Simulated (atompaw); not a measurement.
# Pseudopotential generation for erbium: PAW (atompaw), LDA (PW92)

Do these settings give a usable potential? It is generated, then checked for scattering, ghosts and hardness.

The numbers are computed with atompaw 4.2.0.5 (LDA (PW92), scalar-relativistic, spin-unpolarised reference atom).

### 1 Starting point

Typed settings, in words:

```json
{
 "element": "erbium (Er, Z = 68)",
 "type": "PAW",
 "frozen core": "[Kr] 4d10",
 "valence charge": "22",
 "reference configuration": "4f11 5s2 5p6 5d1 6s2 6p0",
 "partial waves": "5s (bound): rc 1.60 bohr; 6s (bound): rc 2.20 bohr; 5p (bound): rc 2.20 bohr; 6p (bound, empty): rc 2.20 bohr; 5d (bound): rc 2.20 bohr; 5d channel at 0.15 Ry: rc 2.20 bohr; 4f (bound): rc 1.20 bohr; 4f channel at 0.2 Ry: rc 1.20 bohr",
 "local potential": "bessel scheme, radius 2.05 bohr",
 "core correction": "smooth core density matched at 1.80 bohr",
 "augmentation charge": "sinc compensation charge, radius 1.80 bohr; PAW radius 2.20 bohr; waves and projectors: custom rrkj gramschmidtortho"
}
```

The outer shells as boxes (Hund's rule for the drawing; the calculation is spin-unpolarised):

```
[Kr] core
4d [↑↓][↑↓][↑↓][↑↓][↑↓]
4f [↑↓][↑↓][↑↓][↑↓][↑ ][↑ ][↑ ]
5s [↑↓]
5p [↑↓][↑↓][↑↓]
5d [↑ ][  ][  ][  ][  ]
6s [↑↓]
6p [  ][  ][  ]
```

The nodes and maxima of the atom's own shells, from an earlier all-electron run, set the scale for the radii.

All-electron outer shells of the reference configuration (LDA (PW92), scalar-relativistic, ld1.x):

```
shell  level (eV)  outermost node (bohr)  outermost maximum (bohr)
   4p     -321.39                   0.27                      0.49
   4d     -172.45                   0.25                      0.51
   5s      -56.15                   0.60                      1.10
   5p      -29.88                   0.65                      1.26
   4f       -9.68                      –                      0.51
   6s       -4.56                   1.49                      3.14
   5d       -2.25                   0.73                      1.90
   6p       -1.39                   1.81                      4.40
```

### 2 Generation

Er.input reads:

```
Er 68
LDA-PW scalarrelativistic loggrid 2001 logderivrange -6 5 276
6 6 5 4 0 0
6 1 0
5 2 1
4 3 11
0 0 0
c
c
c
c
v
v
c
c
c
v
v
c
c
v
v
3
2.20 1.80 2.05 1.80
n
n
y
0.15
n
y
0.2
n
custom rrkj gramschmidtortho sinc
bessel
1.60
2.20
2.20
2.20
2.20
2.20
1.20
1.20
PWSCFOUT
UPFDX 0.0125d0 UPFXMIN -7.d0 UPFZMESH 68.d0
END
```

Launch:

```console
$ atompaw < Er.input > Er.log
```

The output, the file Er (summary file):

```text
 Completed calculations for Er (AE)

 Exchange-correlation type: LDA, Perdew-Wang correlation

 Radial integration grid is logarithmic 
 r0 =   9.9947729E-05 h =   6.7964456E-03   n =      2001 rmax =   8.0000000E+01

 Scalar relativistic calculation

 AEatom converged in  63 iterations
   nz     =  68.00
   delta  =       5.294782076120E-16

 All Electron Orbital energies:         
  n  l      occupancy      energy
  1  0      2.0000000E+00 -4.2138341E+03
  2  0      2.0000000E+00 -7.0843170E+02
  3  0      2.0000000E+00 -1.5915393E+02
  4  0      2.0000000E+00 -3.1793354E+01
  5  0      2.0000000E+00 -4.1273137E+00
  6  0      2.0000000E+00 -3.3493932E-01
  2  1      6.0000000E+00 -6.2687419E+02
  3  1      6.0000000E+00 -1.3434866E+02
  4  1      6.0000000E+00 -2.3621767E+01
  5  1      6.0000000E+00 -2.1958475E+00
  6  1      0.0000000E+00 -1.0209907E-01
  3  2      1.0000000E+01 -1.0324068E+02
  4  2      1.0000000E+01 -1.2674504E+01
  5  2      1.0000000E+00 -1.6560794E-01
  4  3      1.1000000E+01 -7.1128605E-01

 Total energy
   Total                    :   -26155.86529672303732

 ---
 Completed calculations for Er (SC)

 Exchange-correlation type: LDA, Perdew-Wang correlation

 Radial integration grid is logarithmic 
 r0 =   9.9947729E-05 h =   6.7964456E-03   n =      2001 rmax =   8.0000000E+01

 Scalar relativistic calculation

 SCatom converged in   6 iterations
   nz     =  68.00
   delta  =       4.023627559729E-17

 Valence Electron Orbital energies:         
  n  l      occupancy      energy
   5  0      2.0000000E+00 -4.1273137E+00
   6  0      2.0000000E+00 -3.3493932E-01
   5  1      6.0000000E+00 -2.1958475E+00
   6  1      0.0000000E+00 -1.0209907E-01
   5  2      1.0000000E+00 -1.6560794E-01
   4  3      1.1000000E+01 -7.1128605E-01

 Total energy
   Total                    :   -26155.86529672591132
   Valence                  :     -868.88891958962483

 PAW parameters: 
       lmax =            3
         rc =    2.2110321198980776     
        irc =         1473
   rc_shape =    1.8031873315801565     
    rc_vloc =    2.0517539628320245     
    rc_core =    1.8031873315801565     
   Vloc: truncated form - Vps(r)=A.sin(qr)/r for r<rc
   Projector type: RRKJ pseudization + Gram-Schmidt ortho.
   Sinc^2 compensation charge shape zeroed at   1.8032E+00

 Number of basis functions     8
 No.   n  nodes  l      Energy         Cp coeff         Occ
  1    5    4    0   -0.4127314E+01  0.1000000E+01  0.2000000E+01
  2    6    5    0   -0.3349393E+00  0.1966942E+02  0.2000000E+01
  3    5    3    1   -0.2195848E+01  0.1000000E+01  0.6000000E+01
  4    6    4    1   -0.1020991E+00  0.5219592E+00  0.0000000E+00
  5    5    2    2   -0.1656079E+00  0.1000000E+01  0.1000000E+01
  6  999    3    2    0.1500000E+00 -0.1288977E-02  0.0000000E+00
  7    4    0    3   -0.7112860E+00  0.1000000E+01  0.1100000E+02
  8  999    1    3    0.2000000E+00  0.5566831E-01  0.0000000E+00

 Eigenvalues of overlap operator (in the basis of projectors):
    1        5.87488275E-02
    2        1.93200315E-01
    3        3.28017242E-01
    4        1.65975089E+00
    5        6.63879721E+00
    6        2.21306762E+01
    7        2.30176962E+01
    8        2.64808897E+02

 Orbital leakage outside PAW augmentation regions
   orb  is_core?  %out_of_sphere
   1 0    T           0.00
   2 0    T           0.00
   3 0    T           0.00
   4 0    T           0.00
   5 0    F           2.38
   6 0    F          91.01
   2 1    T           0.00
   3 1    T           0.00
   4 1    T           0.00
   5 1    F           8.71
   6 1    F          97.25
   3 2    T          -0.00
   4 2    T           0.00
   5 2    F          60.36
   4 3    F           1.33

 Summary of PAW energies
   Total valence energy     :   -868.88848671163043
   Smooth energy            :    177.09270016703738
   One center               :  -1045.98118687866781
   Smooth kinetic           :    114.52187312714906
   Vloc energy              :     58.91235708356596
   Smooth exch-corr         :    -22.61715845935490
   One-center xc            :   -515.33459218899065
```

Run time: 40 s. Hardware: 1 thread, shared host.

All-electron and pseudo partial waves u(r) = r·R(r), from the program's wave files:

```
r (bohr)    5d AE   5d PS
   0.085   0.1264  0.0004
   0.169   0.1314  0.0028
   0.254  -0.0357  0.0092
   0.338  -0.1848  0.0210
   0.423  -0.2468  0.0397
   0.508  -0.2270  0.0657
   0.592  -0.1564  0.0988
   0.677  -0.0597  0.1391
   0.762   0.0444  0.1853
   0.846   0.1440  0.2352
   0.931   0.2360  0.2882
   1.015   0.3158  0.3412
   1.100   0.3847  0.3934
   1.185   0.4421  0.4423
   1.269   0.4884  0.4859
   1.354   0.5258  0.5240
   1.438   0.5546  0.5550
   1.523   0.5766  0.5793
   1.608   0.5926  0.5968
   1.692   0.6032  0.6079
   1.777   0.6096  0.6139
   1.862   0.6123  0.6155
   1.946   0.6121  0.6139
   2.031   0.6093  0.6101
   2.115   0.6046  0.6047
   2.200   0.5981  0.5981
```

### 3 Does it scatter like the atom?

Taken from the files of the generation run. The phase is arctan(r·u′/u) with u = r·R, unwrapped, with energies in Ry. A pole is an energy at which the radial function vanishes at the test radius. The pseudo phase is shifted by a multiple of π to meet the all-electron one at the reference energy. Levels narrower than the energy grid can be missing from the poles. The last column is the largest difference on the grid between −1 and +1 Ry.

```tsv
channel	radius (bohr)	reference (Ry)	poles AE	poles PS	window around the reference with phases within 0.05 rad (Ry)	largest difference near zero (rad)
s	2.21	-0.33	-3.83	-3.83	the whole range	0.002
p	2.21	-0.10	-1.52	-1.52	below 2.4	0.001
d	2.21	-0.17	1.83	1.83	the whole range	0.000
f	2.21	-0.71	-0.64	-0.64	the whole range	0.000
```

Phases (rad) along the scan:

```
E (Ry)    s AE    s PS    f AE    f PS
 -6.00   1.316   1.316   1.399   1.399
 -5.52   1.278   1.278   1.393   1.393
 -5.04   1.196   1.196   1.386   1.386
 -4.56   0.809   0.810   1.378   1.378
 -4.08  -1.379  -1.379   1.369   1.369
 -3.60  -1.643  -1.643   1.358   1.358
 -3.12  -1.720  -1.720   1.346   1.346
 -2.64  -1.767  -1.766   1.330   1.330
 -2.16  -1.806  -1.806   1.310   1.310
 -1.68  -1.848  -1.848   1.279   1.279
 -1.20  -1.897  -1.897   1.214   1.214
 -0.72  -1.961  -1.961  -1.097  -1.097
 -0.24  -2.053  -2.053  -1.824  -1.824
  0.24  -2.202  -2.202  -1.904  -1.904
  0.72  -2.472  -2.471  -1.979  -1.979
  1.20  -2.978  -2.974  -2.085  -2.084
  1.68  -3.632  -3.626  -2.263  -2.260
  2.16  -4.069  -4.063  -2.618  -2.606
  2.64  -4.298  -4.293  -3.295  -3.262
  3.12  -4.427  -4.423  -3.949  -3.914
  3.60  -4.509  -4.505  -4.284  -4.257
  4.08  -4.565  -4.561  -4.453  -4.430
  4.56  -4.607  -4.603  -4.552  -4.531
```

### 4 Cutoff and ghost test in a Bessel basis

A separate test, outside the generator: the pseudo-atom's Hamiltonian at the reference potential is diagonalised in spherical Bessel functions j_l(qr) that vanish at 20 bohr, with q² up to the cutoff.

All-electron valence levels (Ry): 5s -4.1273, 6s -0.3349, 5p -2.1958, 6p -0.1021, 5d -0.1656, 4f -0.7113. The lowest levels of each channel (Ry) by cutoff; the last column sums, over occupied levels, occupation times the distance from the level at 400 Ry. A positive value at high cutoff is not a bound level.

```
cutoff (Ry)     s #1     s #2     p #1     p #2     d #1     f #1  Σ f·Δε (mRy)
          8  -4.0644  -0.2950  -2.1188  -0.0828  -0.0884   0.1001        9670.7
         18  -4.1252  -0.3337  -2.1954  -0.0977  -0.1646   0.1001        8935.5
         30  -4.1272  -0.3348  -2.1958  -0.1020  -0.1655   0.1000        8925.9
         50  -4.1273  -0.3349  -2.1959  -0.1021  -0.1656  -0.1644        6016.5
         80  -4.1273  -0.3350  -2.1959  -0.1021  -0.1656  -0.6965         163.0
        120  -4.1273  -0.3350  -2.1959  -0.1021  -0.1656  -0.7098          16.4
        140  -4.1273  -0.3350  -2.1959  -0.1021  -0.1656  -0.7108           5.8
        180  -4.1273  -0.3350  -2.1959  -0.1021  -0.1656  -0.7111           2.2
        230  -4.1273  -0.3350  -2.1959  -0.1021  -0.1656  -0.7113           0.4
        300  -4.1273  -0.3350  -2.1959  -0.1021  -0.1656  -0.7113           0.2
        400  -4.1273  -0.3350  -2.1959  -0.1021  -0.1656  -0.7113           0.0
```

The sum stays within 10 mRy from 140 Ry and within 1 mRy from 230 Ry. The sum leaves out empty levels, which can need more. Ghost test: no level below the all-electron spectrum of its channel (s, p, d, f tested).

### 5 Outcome

```
                                                quantity                                              value
               cutoffs for 10 and 1 mRy, occupied levels                                  140 Ry and 230 Ry
                                            bound ghosts                                         none found
largest phase difference near zero energy, channels read                                          0.002 rad
         lowest eigenvalue of the overlap (Bessel basis)                                          0.066 (s)
        share of valence orbitals outside the PAW sphere  5s 2 %, 6s 91 %, 5p 9 %, 6p 97 %, 5d 60 %, 4f 1 %
                                                UPF file                                            written
```

The potential is very hard: the looser tolerance needs 140 Ry. The slowest occupied level is 4f: taken alone it needs 140 Ry to come within 1 mRy, against 21 Ry for 6s. It is free of bound ghosts as far as tested. Near zero energy the phases of the channels with partial waves agree within 0.002 rad. These are tests on the free atom; a crystal test is still owed.
